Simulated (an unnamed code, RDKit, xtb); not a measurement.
# C4H4F2O2: ranking a sample of isomers

A sample of isomers of C4H4F2O2 is drawn. Aim: find which of them has the lowest free energy at 298.15 K, then its properties. The sample is small against all isomers, and the most stable one of this formula need not be in it.

The funnel: GFN2-xTB relaxations, single points with a density functional, relaxations at B3LYP/def2-SVP, harmonic vibrations (at GFN2-xTB), and a last energy at a higher level. All values are calculated.

### Step 1. Candidates

Isomers were taken from a list of plausible structures; this is a sample, not all of them. That gives 14 candidates.

```tsv
label	SMILES	spin
c030	O=C1O[C@@H](CF)[C@@H]1F	singlet
c114	O=C[C@@H](F)[C@@H]1O[C@H]1F	singlet
c129	O=C=CO[C@H](F)CF	singlet
c186	C[C@@]1(F)O[C@H](F)C1=O	singlet
c328	O=C1OC[C@@H]1C(F)F	singlet
c331	O=C[C@]1(C(F)F)CO1	singlet
c416	COC(=O)/C(F)=C/F	singlet
c606	C=C1OCC(F)(F)O1	singlet
c735	O=C(C(F)F)[C@@H]1CO1	singlet
c755	O=C/C(F)=C/OCF	singlet
c817	O=C1[C@H](CF)O[C@@H]1F	singlet
c853	C=C(F)O[C@H](F)C=O	singlet
c882	C=C(C=O)OC(F)F	singlet
c979	FC(F)C1=COCO1	singlet
```

Candidates are built by distance geometry, with a force field where one applies, in up to four conformers (letters a to d).

### Step 2. Search with GFN2-xTB

All 39 starts are relaxed the same way. One of them, c416a (taken from a list of plausible isomers, embedded by distance geometry and MMFF94), in full:

start.xyz

```xyz
12
c416a
C     -1.120091    -0.502085    -2.457824
C      0.046570     1.228906    -1.352862
C      0.650256     1.665131    -0.080458
C      1.284698     2.824129     0.074013
F      0.521521     0.761595     0.966959
F      1.817980     3.225529     1.206334
O     -0.490040     0.033872    -1.246495
O      0.064922     1.929227    -2.401651
H     -0.355548    -0.578304    -3.238451
H     -1.486951    -1.481830    -2.277425
H     -1.922063     0.202403    -2.733826
H      1.399900     3.562327    -0.686407
```

Launch:

```bash
$ xtb start.xyz --gfn 2 --opt
```

Standard output, cut to the lines that bear on the results:

```text
* xtb version 6.7.1
[...]
          :  # basis functions                  36          :
[...]
          :  # electrons                        46          :
[...]
          :  Hamiltonian                  GFN2-xTB          :
[...]
          :  net charge                          0          :
          :  unpaired electrons                  0          :
[...]
   *** convergence criteria satisfied after 11 iterations ***
[...]
   *** GEOMETRY OPTIMIZATION CONVERGED AFTER 8 ITERATIONS ***
[...]
   *** convergence criteria satisfied after 3 iterations ***
[...]
         ::                     SUMMARY                     ::
         :::::::::::::::::::::::::::::::::::::::::::::::::::::
         :: total energy             -28.165832608416 Eh    ::
         :: gradient norm              0.000434872838 Eh/a0 ::
         :: HOMO-LUMO gap              3.898144599738 eV    ::
         ::.................................................::
         :: SCC energy               -28.382601350812 Eh    ::
         :: -> isotropic ES            0.058178015503 Eh    ::
         :: -> anisotropic ES          0.002900594529 Eh    ::
         :: -> anisotropic XC         -0.008138619427 Eh    ::
         :: -> dispersion             -0.006676095347 Eh    ::
         :: repulsion energy           0.216768742396 Eh    ::
         :: add. restraining           0.000000000000 Eh    ::
         :: total charge               0.000000000000 e     ::
         :::::::::::::::::::::::::::::::::::::::::::::::::::::
[...]
        23        2.0000           -0.4491807             -12.2228 (HOMO)
        24                         -0.3059265              -8.3247 (LUMO)
[...]
     #   Z          covCN         q      C6AA      α(0)
     1   6          3.660     0.024    20.439     6.487
     2   6          2.733     0.348    21.083     7.517
     3   6          2.747     0.121    25.321     8.239
     4   6          2.700     0.123    25.279     8.229
     5   9          0.786    -0.173    10.958     3.910
     6   9          0.786    -0.156    10.793     3.881
     7   8          1.705    -0.220    17.654     5.673
     8   8          0.857    -0.402    21.714     6.248
     9   1          0.924     0.073     2.055     2.242
    10   1          0.925     0.083     1.949     2.183
    11   1          0.924     0.073     2.056     2.243
    12   1          0.926     0.105     1.737     2.061
[...]
     #   Z sym  total        # sym  WBO       # sym  WBO       # sym  WBO
 ---------------------------------------------------------------------------
     1   6      3.913 --    10      0.980     9      0.975    11      0.975
                             7      0.949
     2   6      3.941 --     8      1.714     7      1.164     3      0.984
     3   6      3.898 --     4      1.740     5      0.993     2      0.984
     4   6      3.892 --     3      1.740     6      1.025    12      0.950
     5   9      1.141 --     3      0.993
     6   9      1.178 --     4      1.025
     7   8      2.352 --     2      1.164     1      0.949     8      0.186
     8   8      2.036 --     2      1.714     7      0.186
     9   1      0.994 --     1      0.975
    10   1      0.993 --     1      0.980
    11   1      0.994 --     1      0.975
    12   1      0.989 --     4      0.950
[...]
molecular dipole:
                 x           y           z       tot (Debye)
 q only:       -0.416      -0.434      -0.689
   full:       -0.425      -0.428      -0.729       2.406
molecular quadrupole (traceless):
[...]
          | TOTAL ENERGY              -28.165832608416 Eh   |
          | GRADIENT NORM               0.000434872838 Eh/α |
          | HOMO-LUMO GAP               3.898144599738 eV   |
           -------------------------------------------------
[...]
```

### Step 3. Distinct minima at GFN2-xTB

39 of the 39 relaxations converged; 1 ended on a minimum already found. 38 distinct structures remain, the lowest 22 here:

```tsv
label	start	SMILES after	spin	energy (kcal/mol)
c606a	drawn	C=C1OCC(F)(F)O1	singlet	0.0
c328a	drawn	O=C1OC[C@@H]1C(F)F	singlet	8.8
c328b	drawn	O=C1OC[C@@H]1C(F)F	singlet	9.9
c328c	drawn	O=C1OC[C@@H]1C(F)F	singlet	11.0
c030b	drawn	O=C1O[C@@H](CF)[C@@H]1F	singlet	15.5
c979a	drawn	FC(F)C1=COCO1	singlet	15.8
c030a	drawn	O=C1O[C@@H](CF)[C@@H]1F	singlet	16.1
c030c	drawn	O=C1O[C@@H](CF)[C@@H]1F	singlet	16.7
c979b	drawn	FC(F)C1=COCO1	singlet	18.8
c416a	drawn	COC(=O)/C(F)=C/F	singlet	21.5
c416b	drawn	COC(=O)/C(F)=C/F	singlet	23.3
c186a	drawn	C[C@@]1(F)O[C@H](F)C1=O	singlet	27.7
c817a	drawn	O=C1[C@H](CF)O[C@@H]1F	singlet	31.2
c817b	drawn	O=C1[C@H](CF)O[C@@H]1F	singlet	31.3
c882a	drawn	C=C(C=O)OC(F)F	singlet	32.3
c817c	drawn	O=C1[C@H](CF)O[C@@H]1F	singlet	32.7
c882b	drawn	C=C(C=O)OC(F)F	singlet	33.1
c882c	drawn	C=C(C=O)OC(F)F	singlet	33.2
c755c	drawn	O=C/C(F)=C/OCF	singlet	34.0
c129d	drawn	O=C=CO[C@H](F)CF	singlet	34.4
c755a	drawn	O=C/C(F)=C/OCF	singlet	34.4
c129c	drawn	O=C=CO[C@H](F)CF	singlet	35.3
```

### Step 4. Single points on the low minima

A choice of the minima (the low ones first, few conformers of a pattern, up to a cap) and the lowest that fell apart get a single point at r2SCAN-D4/def2-SVP on the tight-binding geometry, and one at HF/STO-3G for comparison. The lowest singlets are also tried as triplets at the same geometry (label ending in t). Within 30 kcal/mol but not screened, among others: c328c, c030c. The first, c606a:

input.yaml

```yaml
crystal:
  periodic: [false, false, false]
  atoms:
    - {symbol: C, position_ang: [0.898639, -0.639659, 0.037262]}
    - {symbol: C, position_ang: [0.372705, 0.331482, -0.682869]}
    - {symbol: C, position_ang: [-1.012070, 1.470026, -2.052371]}
    - {symbol: C, position_ang: [0.141561, 2.367173, -1.569267]}
    - {symbol: F, position_ang: [-0.307263, 3.463957, -0.912067]}
    - {symbol: F, position_ang: [0.865244, 2.866917, -2.599673]}
    - {symbol: O, position_ang: [-0.754150, 0.233670, -1.438792]}
    - {symbol: O, position_ang: [0.913375, 1.603663, -0.762650]}
    - {symbol: H, position_ang: [0.432674, -1.603609, 0.059304]}
    - {symbol: H, position_ang: [1.792146, -0.469276, 0.601690]}
    - {symbol: H, position_ang: [-1.976896, 1.868244, -1.722926]}
    - {symbol: H, position_ang: [-0.995898, 1.368182, -3.141860]}
basis:
  gaussian: {orbitals: def2-SVP}
hamiltonian: {xc: {name: r2SCAN}, dispersion: d4}
scf: {lower_state_search: off}
```

Launch:

```bash
$ dft run input.yaml --threads 4 --pin off --max-ram 7830MiB --events-out events.jsonl --progress --plain --runs-dir runs
```

Standard output, cut to the lines that bear on the results:

```text
Warning: RAYON_NUM_THREADS=4 ignored (pool sized by the plan → 4); use --threads N
Functional definition: r2SCAN
  name "r2SCAN"
[...]
1446 factors; their error is unknown
[...]
mean field -13723.02447202 eV, -504.3118475465 hartree, gradient 6.8e-6 eV, S^2 0.000000; 0 other end points of the search recorded, 0 dependent functions left out
reference -13723.02448010 eV, -504.3118478434 hartree; 31, 31 occupied and 101, 101 virtual orbitals, 1446 factors
Total energy: -13723.09196081 eV, -504.3143277140 hartree
Checks for a lower state left out: stability, starts, cluster_reference, orbital_swaps, neighbouring_geometries, increment
```

Run time: 1.6 s. Hardware: 4 threads of Arm Neoverse V1, shared host; peak memory 0.17 GiB.

Relative energies in kcal/mol, each column from its lowest structure that stays in one piece:

```tsv
label	SMILES	spin	GFN2-xTB	HF/STO-3G	r2SCAN-D4/def2-SVP
c328a	O=C1OC[C@@H]1C(F)F	singlet	8.8	11.8	0.0
c328b	O=C1OC[C@@H]1C(F)F	singlet	9.9	12.2	1.6
c606a	C=C1OCC(F)(F)O1	singlet	0.0	0.0	5.6
c416a	COC(=O)/C(F)=C/F	singlet	21.5	36.9	13.1
c030b	O=C1O[C@@H](CF)[C@@H]1F	singlet	15.5	17.7	13.1
c416b	COC(=O)/C(F)=C/F	singlet	23.3	36.6	13.6
c030a	O=C1O[C@@H](CF)[C@@H]1F	singlet	16.1	18.3	14.8
c186a	C[C@@]1(F)O[C@H](F)C1=O	singlet	27.7	16.7	17.4
c979b	FC(F)C1=COCO1	singlet	18.8	17.3	27.9
c979a	FC(F)C1=COCO1	singlet	15.8	16.6	29.0
c606at	C=C1OCC(F)(F)O1	triplet	–	–	108.0
c328at	O=C1OC[C@@H]1C(F)F	triplet	–	–	123.6
```

Measured from c328a, GFN2-xTB misplaces c979a by 22 kcal/mol against r2SCAN-D4/def2-SVP, so minima dropped on its energies alone could hide the lowest isomer.

### Step 5. Relaxing the best candidates

5 candidates are relaxed at B3LYP/def2-SVP (chosen among the lowest in one piece, one conformer a pattern). The first, c328a:

input.yaml

```yaml
crystal:
  periodic: [false, false, false]
  atoms:
    - {symbol: C, position_ang: [-0.343599, -0.934023, -0.916119]}
    - {symbol: C, position_ang: [-0.440776, 0.822474, -1.918844]}
    - {symbol: C, position_ang: [-0.327637, 0.517069, -0.415588]}
    - {symbol: C, position_ang: [0.930814, 0.962322, 0.309061]}
    - {symbol: F, position_ang: [0.859944, 2.281091, 0.617360]}
    - {symbol: F, position_ang: [2.023227, 0.819422, -0.472574]}
    - {symbol: O, position_ang: [-0.262683, -1.998196, -0.403748]}
    - {symbol: O, position_ang: [-0.488623, -0.587516, -2.209648]}
    - {symbol: H, position_ang: [0.439462, 1.283163, -2.368608]}
    - {symbol: H, position_ang: [-1.350690, 1.327010, -2.242680]}
    - {symbol: H, position_ang: [-1.196493, 0.790350, 0.183882]}
    - {symbol: H, position_ang: [1.098463, 0.400638, 1.241056]}
basis:
  gaussian:
    orbitals: def2-SVP
magnetization:
  spin_polarized: false
hamiltonian:
  xc: {name: B3LYP}
scf:
  lower_state_search: off
relax:
  f_tol: 0.006
```

Launch:

```bash
$ dft run input.yaml --threads 4 --pin off --max-ram 7830MiB --events-out events.jsonl --progress --plain --runs-dir runs
```

Standard output, cut to the lines that bear on the results:

```text
Warning: RAYON_NUM_THREADS=4 ignored (pool sized by the plan → 4); use --threads N
[...]
Functional definition: B3LYP
  name "B3LYP"
[...]
1450 factors; integrals over basis functions are off by at most 2.9e-4 eV
[...]
mean field -13729.87186871 eV, -504.5634847336 hartree, gradient 3.7e-6 eV, S^2 0.000000; 0 other end points of the search recorded, 0 dependent functions left out
[...]
reference -13729.87207198 eV, -504.5634922038 hartree; 31, 31 occupied and 101, 101 virtual orbitals, 1450 factors
relax step   1: F+E_penalty+E_count = -13729.87186871 eV  Δ(F+E_penalty+E_count) = +0.000e0 eV  max|allowed force component| = 6.988e-1 eV/Å  Δτ_max = 0.0000 Å  (17 SCF iters, accepted)
[...]
relax step   7: F+E_penalty+E_count = -13729.90820076 eV  Δ(F+E_penalty+E_count) = -1.880e-4 eV  max|allowed force component| = 8.204e-3 eV/Å  Δτ_max = 0.0222 Å  (21 SCF iters, accepted)
[...]
Atom 3 at     0.930900     0.967898     0.315502 Å, force     0.002709    -0.000180     0.002680 eV/Å
Atom 4 at     0.878631     2.310066     0.525436 Å, force    -0.000796    -0.001341    -0.000598 eV/Å
Atom 5 at     2.028878     0.711028    -0.445736 Å, force    -0.000496    -0.000219    -0.000502 eV/Å
Atom 6 at    -0.239898    -2.023892    -0.442778 Å, force    -0.000738     0.003206    -0.001279 eV/Å
Atom 7 at    -0.478391    -0.582879    -2.221380 Å, force     0.001627    -0.000620     0.001551 eV/Å
Atom 8 at     0.429831     1.323822    -2.364490 Å, force     0.000625     0.000125     0.000144 eV/Å
Atom 9 at    -1.374739     1.338647    -2.218740 Å, force    -0.000754     0.000088    -0.000449 eV/Å
Atom 10 at    -1.201745     0.756302     0.199633 Å, force     0.000337     0.000493     0.000795 eV/Å
Atom 11 at     1.057713     0.461982     1.288322 Å, force     0.000143     0.000452    -0.000536 eV/Å
Dipole moment:    -0.278882     0.561567     0.121676 e Å
Checks for a lower state left out: stability, starts, cluster_reference, orbital_swaps, neighbouring_geometries, increment
```

It took 14 s on 4 threads of Arm Neoverse V1, shared host; peak memory 0.33 GiB.

Energy change by step (eV): 0.0000, -0.0273, -0.0340, -0.0351, -0.0357, -0.0361, -0.0363, -0.0363.

After the run. Bond lengths: C1–C3 1.538 Å, C2–C3 1.538 Å, C3–C4 1.514 Å, C4–F5 1.359 Å, C4–F6 1.361 Å, C1–O7 1.188 Å, C1–O8 1.362 Å, C2–O8 1.461 Å, C2–H9 1.098 Å, C2–H10 1.098 Å, C3–H11 1.100 Å, C4–H12 1.104 Å. Some angles: C1–C3–C2 83.2°, C1–C3–C4 116.4°, C2–C3–C4 118.1°, C3–C1–O7 137.1°, C3–C1–O8 94.0°, O7–C1–O8 128.9°, C3–C2–O8 90.2°, C3–C4–F5 109.7°, C3–C4–F6 110.0°, F5–C4–F6 107.7°.

### Step 6. The relaxed candidates

```tsv
label	spin	r2SCAN-D4/def2-SVP (kcal/mol)	B3LYP/def2-SVP, relaxed (kcal/mol)	time
c328a	singlet	0.0	0.0	14 s
c606a	singlet	5.6	5.1	11 s
c416a	singlet	13.1	10.5	10 s
c030b	singlet	13.1	11.6	14 s
c186a	singlet	17.4	16.2	18 s
```

c328a: Bond lengths: C1–C3 1.538 Å, C2–C3 1.538 Å, C3–C4 1.514 Å, C4–F5 1.359 Å, C4–F6 1.361 Å, C1–O7 1.188 Å, C1–O8 1.362 Å, C2–O8 1.461 Å, C2–H9 1.098 Å, C2–H10 1.098 Å, C3–H11 1.100 Å, C4–H12 1.104 Å. Some angles: C1–C3–C2 83.2°, C1–C3–C4 116.4°, C2–C3–C4 118.1°, C3–C1–O7 137.1°, C3–C1–O8 94.0°, O7–C1–O8 128.9°, C3–C2–O8 90.2°, C3–C4–F5 109.7°, C3–C4–F6 110.0°, F5–C4–F6 107.7°.

c606a: Bond lengths: C1–C2 1.331 Å, C3–C4 1.536 Å, C4–F5 1.348 Å, C4–F6 1.348 Å, C2–O7 1.359 Å, C3–O7 1.415 Å, C2–O8 1.377 Å, C4–O8 1.374 Å, C1–H9 1.088 Å, C1–H10 1.088 Å, C3–H11 1.101 Å, C3–H12 1.101 Å. Some angles: C1–C2–O7 126.0°, C1–C2–O8 123.9°, O7–C2–O8 110.1°, C3–C4–F5 112.7°, C3–C4–F6 112.7°, C3–C4–O8 105.3°, F5–C4–F6 106.4°, F5–C4–O8 109.9°, F6–C4–O8 109.9°, C4–C3–O7 104.1°.

c416a: Bond lengths: C2–C3 1.488 Å, C3–C4 1.341 Å, C3–F5 1.332 Å, C4–F6 1.324 Å, C1–O7 1.429 Å, C2–O7 1.336 Å, C2–O8 1.210 Å, C1–H9 1.100 Å, C1–H10 1.096 Å, C1–H11 1.100 Å, C4–H12 1.091 Å. Some angles: C2–C3–C4 120.3°, C2–C3–F5 118.1°, C4–C3–F5 121.6°, C3–C2–O7 111.6°, C3–C2–O8 123.6°, O7–C2–O8 124.8°, C3–C4–F6 122.1°, C1–O7–C2 116.1°, C3–C4–H12 122.1°, F6–C4–H12 115.8°.

c030b: Bond lengths: C2–C3 1.508 Å, C1–C4 1.540 Å, C2–C4 1.541 Å, C3–F5 1.380 Å, C4–F6 1.361 Å, C1–O7 1.186 Å, C1–O8 1.371 Å, C2–O8 1.462 Å, C2–H9 1.102 Å, C3–H10 1.103 Å, C3–H11 1.104 Å, C4–H12 1.102 Å. Some angles: C2–C3–F5 110.3°, C3–C2–C4 118.7°, C3–C2–O8 112.6°, C4–C2–O8 89.7°, C1–C4–C2 83.6°, C1–C4–F6 116.6°, C2–C4–F6 117.2°, C4–C1–O7 138.2°, C4–C1–O8 93.3°, O7–C1–O8 128.6°.

### Step 7. Are they minima? Harmonic frequencies

The lowest few in one piece go on as finalists (c186a drops out). In this search the thermal terms come from GFN2-xTB at its own nearest minimum. The first, c328a:

start.xyz

```xyz
12
c328a
C     -0.326540    -0.937718    -0.915589
C     -0.445275     0.843379    -1.906718
C     -0.317956     0.515169    -0.409911
C      0.930900     0.967898     0.315502
F      0.878631     2.310066     0.525436
F      2.028878     0.711028    -0.445736
O     -0.239898    -2.023892    -0.442778
O     -0.478391    -0.582879    -2.221380
H      0.429831     1.323822    -2.364490
H     -1.374739     1.338647    -2.218740
H     -1.201745     0.756302     0.199633
H      1.057713     0.461982     1.288322
```

Launch:

```bash
$ xtb start.xyz --gfn 2 --ohess tight
```

Standard output, cut to the lines that bear on the results:

```text
* xtb version 6.7.1
[...]
          :  # basis functions                  36          :
[...]
          :  # electrons                        46          :
[...]
          :  Hamiltonian                  GFN2-xTB          :
[...]
          :  net charge                          0          :
          :  unpaired electrons                  0          :
[...]
   *** convergence criteria satisfied after 10 iterations ***
[...]
   *** GEOMETRY OPTIMIZATION CONVERGED AFTER 10 ITERATIONS ***
[...]
   *** convergence criteria satisfied after 3 iterations ***
[...]
         ::                     SUMMARY                     ::
         :::::::::::::::::::::::::::::::::::::::::::::::::::::
         :: total energy             -28.186162100498 Eh    ::
         :: gradient norm              0.000191979284 Eh/a0 ::
         :: HOMO-LUMO gap              5.036336254670 eV    ::
         ::.................................................::
         :: SCC energy               -28.373716698365 Eh    ::
         :: -> isotropic ES            0.065617463953 Eh    ::
         :: -> anisotropic ES          0.002554427559 Eh    ::
         :: -> anisotropic XC         -0.011392414682 Eh    ::
         :: -> dispersion             -0.007171208106 Eh    ::
         :: repulsion energy           0.187554597868 Eh    ::
         :: add. restraining           0.000000000000 Eh    ::
         :: total charge               0.000000000000 e     ::
         :::::::::::::::::::::::::::::::::::::::::::::::::::::
[...]
        23        2.0000           -0.4532675             -12.3340 (HOMO)
        24                         -0.2681853              -7.2977 (LUMO)
[...]
molecular dipole:
                 x           y           z       tot (Debye)
 q only:       -0.655       0.787       0.046
   full:       -0.744       0.903       0.081       2.981
molecular quadrupole (traceless):
[...]
          | TOTAL ENERGY              -28.186162100501 Eh   |
          | TOTAL ENTHALPY            -28.099371373227 Eh   |
          | TOTAL FREE ENERGY         -28.139720471030 Eh   |
          | GRADIENT NORM               0.000192019929 Eh/α |
[...]
```

### Step 8. Zero-point energy and free-energy terms

As xtb prints them, at 298.15 K, with its own treatment of low modes:

```tsv
label	SMILES	spin	lowest mode (cm⁻¹)	zero-point (kcal/mol)	G − E (kcal/mol)
c328a	O=C1OC[C@@H]1C(F)F	singlet	53	49.4	29.1
c606a	C=C1OCC(F)(F)O1	singlet	69	48.7	28.8
c416a	COC(=O)/C(F)=C/F	singlet	40	47.8	26.4
c030b	O=C1O[C@@H](CF)[C@@H]1F	singlet	68	49.2	28.9
```

### Step 9. The final energy

Each finalist gets a single point at CCSD(T)/def2-SVP + MP2/def2-TZVPP - MP2/def2-SVP.

c328a, CCSD(T)/def2-SVP:

input.yaml

```yaml
basis:
  gaussian: {orbitals: def2-SVP}
crystal:
  periodic: [false, false, false]
  atoms:
    - {symbol: C, position_ang: [-0.326540, -0.937718, -0.915589]}
    - {symbol: C, position_ang: [-0.445275, 0.843379, -1.906718]}
    - {symbol: C, position_ang: [-0.317956, 0.515169, -0.409911]}
    - {symbol: C, position_ang: [0.930900, 0.967898, 0.315502]}
    - {symbol: F, position_ang: [0.878631, 2.310066, 0.525436]}
    - {symbol: F, position_ang: [2.028878, 0.711028, -0.445736]}
    - {symbol: O, position_ang: [-0.239898, -2.023892, -0.442778]}
    - {symbol: O, position_ang: [-0.478391, -0.582879, -2.221380]}
    - {symbol: H, position_ang: [0.429831, 1.323822, -2.364490]}
    - {symbol: H, position_ang: [-1.374739, 1.338647, -2.218740]}
    - {symbol: H, position_ang: [-1.201745, 0.756302, 0.199633]}
    - {symbol: H, position_ang: [1.057713, 0.461982, 1.288322]}
correlation: {method: ccsd_t, frozen_orbitals: {C: 1, O: 1, H: 0, F: 1}}
```

Launch:

```bash
$ dft run input.yaml --threads 4 --pin off --max-ram 7830MiB --events-out events.jsonl --progress --plain --runs-dir runs
```

Standard output, cut to the lines that bear on the results:

```text
Warning: RAYON_NUM_THREADS=4 ignored (pool sized by the plan → 4); use --threads N
Functional definition: HF
  name "HF"
[...]
1304 factors; integrals over basis functions are off by at most 1.3e-3 eV
[...]
mean field -13659.89104104 eV, -501.9917367515 hartree, gradient 1.4e-6 eV, S^2 0.000000; 0 other end points of the search recorded, 0 dependent functions left out
8 core orbitals not correlated: weight in the atoms' cores, before any rotation towards them, 1.000 or more for the frozen orbitals, at most 0.000 for the correlated occupied ones
reference -13659.89104104 eV, -501.9917367515 hartree; 23, 23 occupied and 101, 101 virtual orbitals, 1304 factors
second order -34.09550971 eV of doubles, -0.00000000 eV of singles
cycle   1  -34.01098048 eV  change    8.5e-2 eV  update   1.4e-1
[...]
cycle  10  -35.08123981 eV  change   -5.0e-5 eV  update   2.1e-5
perturbative correction -1.02901291 eV, -0.0378155271 hartree
Total energy: -13696.00129377 eV, -503.3187640628 hartree
```

Wall time 29 s (4 threads of Arm Neoverse V1, shared host); peak memory 1.1 GiB.

[end of part 1 of 2]
